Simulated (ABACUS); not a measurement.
# Hf2Pd2Se2Br2O3 (P-3m1) in ABACUS: single point with r2SCAN

Aim: the single point of Hf2Pd2Se2Br2O3 with r2SCAN.

Everything below comes from runs of ABACUS 3.10.1. Logs are shortened: lines on timing, memory, paths and dates and some standing lists are left out, and cuts for length are marked.

### Step 1. The crystal as given

Symmetry: P-3m1, No. 164, trigonal system. Conventional cell: a = 3.726 Å, b = 3.726 Å, c = 17.009 Å, α = 90.00°, β = 90.00°, γ = 120.00°. Hf (site symmetry 3m) is surrounded by 7 O at 2.15 to 2.43 Å. Pd (site symmetry 3m) has 3 Se at 2.51 Å and 3 Br at 2.70 Å as nearest neighbours. Se (site symmetry 3m) has 3 Pd at 2.51 Å and 1 Hf at 2.73 Å as nearest neighbours. Br (site symmetry 3m) is surrounded by 3 Pd at 2.70 Å. O (site symmetry 3m) has 4 Hf at 2.15 to 2.37 Å as nearest neighbours. O (site symmetry -3m) is surrounded by 6 Hf at 2.43 Å and 6 O at 2.48 Å.

The cell was built by a generator and needn't be a form met in nature.

### Step 2. Single point, r2SCAN

INPUT

```
INPUT_PARAMETERS
suffix              Hf2Pd2Se2Br2O3
calculation         scf
basis_type          pw
pseudo_dir          ./
symmetry            1
dft_functional      MGGA_X_R2SCAN+MGGA_C_R2SCAN
ecutwfc             101
pseudo_rcut         7
nspin               1
nbands              86
ks_solver           dav
smearing_method     fd
smearing_sigma      0.00367493
scf_thr             1e-08
scf_nmax            100
mixing_type         broyden
mixing_beta         0.7
cal_force           1
cal_stress          1
mixing_tau          1
out_chg             1
kpar                4
```

STRU

```
ATOMIC_SPECIES
Hf 178.4900 Hf_ONCV_PBE-1.2.upf
Pd 106.4200 Pd_ONCV_PBE-1.2.upf
Se 78.9710 Se_ONCV_PBE-1.2.upf
Br 79.9040 Br_ONCV_PBE-1.2.upf
O 15.9990 O_ONCV_PBE-1.2.upf

LATTICE_CONSTANT
7.0413652048

LATTICE_VECTORS
1.0000000000 0.0000000000 0.0000000000
-0.4999986581 0.8660245348 0.0000000000
0.0000000000 0.0000000000 4.5647011779

ATOMIC_POSITIONS
Cartesian

Hf
0.0
2
0.5000054473 0.2886719582 4.2627461950 1 1 1
-0.0000041054 0.5773525766 0.3019549829 1 1 1

Pd
0.0
2
0.0000000000 0.0000000000 1.3830131629 1 1 1
0.0000000000 0.0000000000 3.1816880150 1 1 1

Se
0.0
2
-0.0000041054 0.5773525766 1.0338591698 1 1 1
0.5000054473 0.2886719582 3.5308420081 1 1 1

Br
0.0
2
0.5000054473 0.2886719582 1.8195811835 1 1 1
-0.0000041054 0.5773525766 2.7451199944 1 1 1

O
0.0
3
-0.0000041054 0.5773525766 4.2309758748 1 1 1
0.5000054473 0.2886719582 0.3337253031 1 1 1
0.0000000000 0.0000000000 0.0000000000 1 1 1
```

KPT

```
K_POINTS
0
Gamma
4 4 1 0 0 0
```

Potentials or basis: SG15 ONCV 1.2 PBE, plane waves.

Run with:

```
> OMP_NUM_THREADS=1 mpirun -np 4 abacus > log
```

running log:

```text
ABACUS v3.10.1

               Atomic-orbital Based Ab-initio Computation at UStc

 ------------------------------------------------------------------------------------

 READING GENERAL INFORMATION
                           global_out_dir = OUT.Hf2Pd2Se2Br2O3/
                           global_in_card = INPUT
                               pseudo_dir = ./
                              orbital_dir =
                                    DSIZE = 4
                                    GSIZE = 1

 READING UNITCELL INFORMATION
                                    ntype = 5
                  lattice constant (Bohr) = 7.04137
              lattice constant (Angstrom) = 3.72613

 READING ATOM TYPE 1
                               atom label = Hf
                      L=0, number of zeta = 1
                      L=1, number of zeta = 1
                      L=2, number of zeta = 1
             number of atom for this type = 2

 READING ATOM TYPE 2
                               atom label = Pd
                      L=0, number of zeta = 1
                      L=1, number of zeta = 1
                      L=2, number of zeta = 1
             number of atom for this type = 2

 READING ATOM TYPE 3
                               atom label = Se
                      L=0, number of zeta = 1
                      L=1, number of zeta = 1
                      L=2, number of zeta = 1
             number of atom for this type = 2

 READING ATOM TYPE 4
                               atom label = Br
                      L=0, number of zeta = 1
                      L=1, number of zeta = 1
                      L=2, number of zeta = 1
             number of atom for this type = 2

 READING ATOM TYPE 5
                               atom label = O
                      L=0, number of zeta = 1
                      L=1, number of zeta = 1
                      L=2, number of zeta = 1
             number of atom for this type = 3

                        TOTAL ATOM NUMBER = 11
CARTESIAN COORDINATES ( UNIT =       7.041365204800 Bohr ).
    atom                   x                   y                   z     mag                  vx                  vy                  vz
tauc_Hf1            0.5000054473        0.2886719582        4.2627461950  0.0000        0.0000000000        0.0000000000        0.0000000000
tauc_Hf2           -0.0000041054        0.5773525766        0.3019549829  0.0000        0.0000000000        0.0000000000        0.0000000000
tauc_Pd1            0.0000000000        0.0000000000        1.3830131629  0.0000        0.0000000000        0.0000000000        0.0000000000
tauc_Pd2            0.0000000000        0.0000000000        3.1816880150  0.0000        0.0000000000        0.0000000000        0.0000000000
tauc_Se1           -0.0000041054        0.5773525766        1.0338591698  0.0000        0.0000000000        0.0000000000        0.0000000000
tauc_Se2            0.5000054473        0.2886719582        3.5308420081  0.0000        0.0000000000        0.0000000000        0.0000000000
tauc_Br1            0.5000054473        0.2886719582        1.8195811835  0.0000        0.0000000000        0.0000000000        0.0000000000
tauc_Br2           -0.0000041054        0.5773525766        2.7451199944  0.0000        0.0000000000        0.0000000000        0.0000000000
tauc_O1           -0.0000041054        0.5773525766        4.2309758748  0.0000        0.0000000000        0.0000000000        0.0000000000
tauc_O2            0.5000054473        0.2886719582        0.3337253031  0.0000        0.0000000000        0.0000000000        0.0000000000
tauc_O3            0.0000000000        0.0000000000        0.0000000000  0.0000        0.0000000000        0.0000000000        0.0000000000

                          Volume (Bohr^3) = 1380.11
                             Volume (A^3) = 204.511

 Lattice vectors: (Cartesian coordinate: in unit of a_0)
                   +1                  +0                  +0
            -0.499999           +0.866025                  +0
                   +0                  +0             +4.5647
 Reciprocal vectors: (Cartesian coordinate: in unit of 2 pi/a_0)
                   +1           +0.577349                  -0
                   -0             +1.1547                  -0
                   +0                  -0           +0.219072
 The esolver type has been set to : ksdft_pw

                PAO radial cut off (Bohr) = 7

 Read in pseudopotential file is Hf_ONCV_PBE-1.2.upf
                     pseudopotential type = NC
          exchange-correlation functional = PBE
                 nonlocal core correction = 0
                        valence electrons = 26
                                     lmax = 3
                           number of zeta = 0
                     number of projectors = 8
                           L of projector = 0
                           L of projector = 0
                           L of projector = 1
                           L of projector = 1
                           L of projector = 2
                           L of projector = 2
                           L of projector = 3
                           L of projector = 3
 XC functional updated to : MGGA_X_R2SCAN+MGGA_C_R2SCAN
          exchange-correlation functional = MGGA_X_R2SCAN+MGGA_C_R2SCAN
                PAO radial cut off (Bohr) = 7

 Read in pseudopotential file is Pd_ONCV_PBE-1.2.upf
[... 183 lines left out ...]
                               nkstot_ibz = 10
K-POINTS REDUCTION ACCORDING TO SYMMETRY
     IBZ    DIRECT_X    DIRECT_Y    DIRECT_Z  WEIGHT  ibz2bz
       1  0.00000000  0.00000000  0.00000000  0.0625       0
       2  0.25000000  0.00000000  0.00000000  0.1250       1
       3  0.50000000  0.00000000  0.00000000  0.0625       2
       4  0.00000000  0.25000000  0.00000000  0.1250       4
       5  0.25000000  0.25000000  0.00000000  0.1250       5
       6  0.50000000  0.25000000  0.00000000  0.1250       6
       7 -0.25000000  0.25000000  0.00000000  0.1250       7
       8  0.00000000  0.50000000  0.00000000  0.0625       8
       9  0.25000000  0.50000000  0.00000000  0.1250       9
      10  0.50000000  0.50000000  0.00000000  0.0625      10

                               nkstot now = 10
[... K-POINTS DIRECT COORDINATES: 10 rows ...]

           k-point number in this process = 3
       minimum distributed K point number = 2
[... stars of the k points ...]

[... K-POINTS CARTESIAN COORDINATES: 3 rows ...]

[... K-POINTS DIRECT COORDINATES: 3 rows ...]

 SETUP PLANE WAVES FOR WAVE FUNCTIONS
     energy cutoff for wavefunc (unit:Ry) = 101
              fft grid for wave functions = [ 45, 45, 216 ]
                    number of plane waves = 27463
                         number of sticks = 379

 PARALLEL PW FOR WAVE FUNCTIONS
     PROC   COLUMNS(POT)             PW
        1            379          27463
 --------------- sum -------------------
        1            379          27463

 SETUP NONLOCAL PSEUDOPOTENTIALS IN PLANE WAVE BASIS
 Hf non-local projectors:
 projector 1 L=0
 projector 2 L=0
 projector 3 L=1
 projector 4 L=1
 projector 5 L=2
 projector 6 L=2
 projector 7 L=3
 projector 8 L=3
 Pd non-local projectors:
 projector 1 L=0
 projector 2 L=0
 projector 3 L=1
 projector 4 L=1
 projector 5 L=2
 projector 6 L=2
 Se non-local projectors:
 projector 1 L=0
 projector 2 L=0
 projector 3 L=1
 projector 4 L=1
 projector 5 L=2
 projector 6 L=2
 Br non-local projectors:
 projector 1 L=0
 projector 2 L=0
 projector 3 L=1
 projector 4 L=1
 projector 5 L=2
 projector 6 L=2
 O non-local projectors:
 projector 1 L=0
 projector 2 L=0
 projector 3 L=1
 projector 4 L=1
      TOTAL NUMBER OF NONLOCAL PROJECTORS = 196

 Init Non-Local PseudoPotential table :
 Init Non-Local-Pseudopotential done.

                                     npwx = 23683

 -------------------------------------------
 SELF-CONSISTENT
 -------------------------------------------

                                 init_chg = atomic

 PW ALGORITHM --------------- ION=   1  ELEC=   1--------------------------------

 Density error is 3.3674009983
                          Error Threshold = 0.01
----------------------------------------------------------
     Energy           Rydberg                 eV
----------------------------------------------------------
 E_KohnSham     -1586.0579758547     -21579.4258299703
 E_Harris       -1630.8489886710     -22188.8388234631
 E_Fermi        0.7997564876         10.8812452445
----------------------------------------------------------
[... 147 lines left out ...]
 Density error is 6.38739414697e-09
                          Error Threshold = 3.14232167307e-11
----------------------------------------------------------
     Energy           Rydberg                 eV
----------------------------------------------------------
 E_KohnSham     -1587.6557487214     -21601.1646450666
 E_KS(sigma->0) -1587.6539426998     -21601.1400728823
 E_Harris       -1587.6566344732     -21601.1766963393
 E_band         -69.6433825509       -947.5468306856
 E_one_elec     -2584.5412770099     -35164.4880835308
 E_Hartree      1370.3208331589      18644.1714190677
 E_xc           -164.3456378307      -2236.0371159423
 E_Ewald        -209.0860549964      -2844.7617202926
 E_entropy(-TS) -0.0036120432        -0.0491443686
 E_descf        0.0000000000         0.0000000000
 E_exx          0.0000000000         0.0000000000
 E_Fermi        0.8580066234         11.6737790004
----------------------------------------------------------

 charge density convergence is achieved
 final etot is -21601.164645 eV
 EFERMI = 11.673779 eV

 STATE ENERGY(eV) AND OCCUPATIONS    NSPIN == 1
 1/3 kpoint (Cartesian) = 0.0000 0.0000 0.0000 (23683 pws)
       1       -75.8394       0.125000
       2       -75.8394       0.125000
       3       -54.1775       0.125000
       4       -54.1391       0.125000
       5       -40.5948       0.125000
       6       -40.5948       0.125000
[... 254 lines left out ...]
      85        19.7042    2.21453e-71
      86        20.2574    3.47448e-76

------------------------------------------------------------------------------------------
 TOTAL-FORCE (eV/Angstrom)
------------------------------------------------------------------------------------------
                       Hf1        -0.0037121767        -0.0015673394         0.3544017633
                       Hf2         0.0037121767         0.0015673394        -0.3544017633
                       Pd1        -0.0000789479         0.0000418804         0.0715267524
                       Pd2         0.0000789479        -0.0000418804        -0.0715267524
                       Se1         0.0000946021        -0.0000418057        -0.0778083213
                       Se2        -0.0000946021         0.0000418057         0.0778083213
                       Br1         0.0000092142         0.0000003236        -0.1654018476
                       Br2        -0.0000092142        -0.0000003236         0.1654018476
                        O1         0.0006924255        -0.0001637844         0.2939575002
                        O2        -0.0006924255         0.0001637844        -0.2939575002
                        O3         0.0000000000         0.0000000000         0.0000000000
------------------------------------------------------------------------------------------

----------------------------------------------------------------
 TOTAL-STRESS (KBAR)
----------------------------------------------------------------
       -54.1279497900         0.0011067073        -0.0043928916
         0.0011067073       -54.1231531575         0.0013901307
        -0.0043928916         0.0013901307       -34.3766427570
----------------------------------------------------------------
 TOTAL-PRESSURE: -47.542582 KBAR

 --------------------------------------------
 !FINAL_ETOT_IS -21601.1646450666012242 eV
 --------------------------------------------
```

It took 23 min on 4 MPI ranks of Intel Xeon Platinum 8375C at 2.90GHz (Ice Lake), shared host; peak memory 3.2 GiB.

Results:

| Quantity | Value |
| --- | --- |
| Free energy | -21601.1646 eV |
| Pressure | -4.8 GPa |
| Largest force | 0.354 eV/Å |
| Band gap on the k mesh | none (metal or under the smearing width) |

Forces on the atoms (eV/Å):
```
Hf  -0.004 -0.002  0.354
Hf   0.004  0.002 -0.354
Pd   0.000  0.000  0.072
Pd   0.000  0.000 -0.072
Se   0.000  0.000 -0.078
Se   0.000  0.000  0.078
Br   0.000  0.000 -0.165
Br   0.000  0.000  0.165
O    0.001  0.000  0.294
O   -0.001  0.000 -0.294
O    0.000  0.000  0.000
```

Stress tensor (GPa, compression positive):
```
-5.41  0.00  0.00
 0.00 -5.41  0.00
 0.00  0.00 -3.44
```

Caveat: the k mesh is coarse (spacing up to 0.49 Å⁻¹), so the values aren't converged; the potentials were made for another functional, which shifts forces and pressure. The run has no spin-orbit coupling, so splittings on Hf are missing.
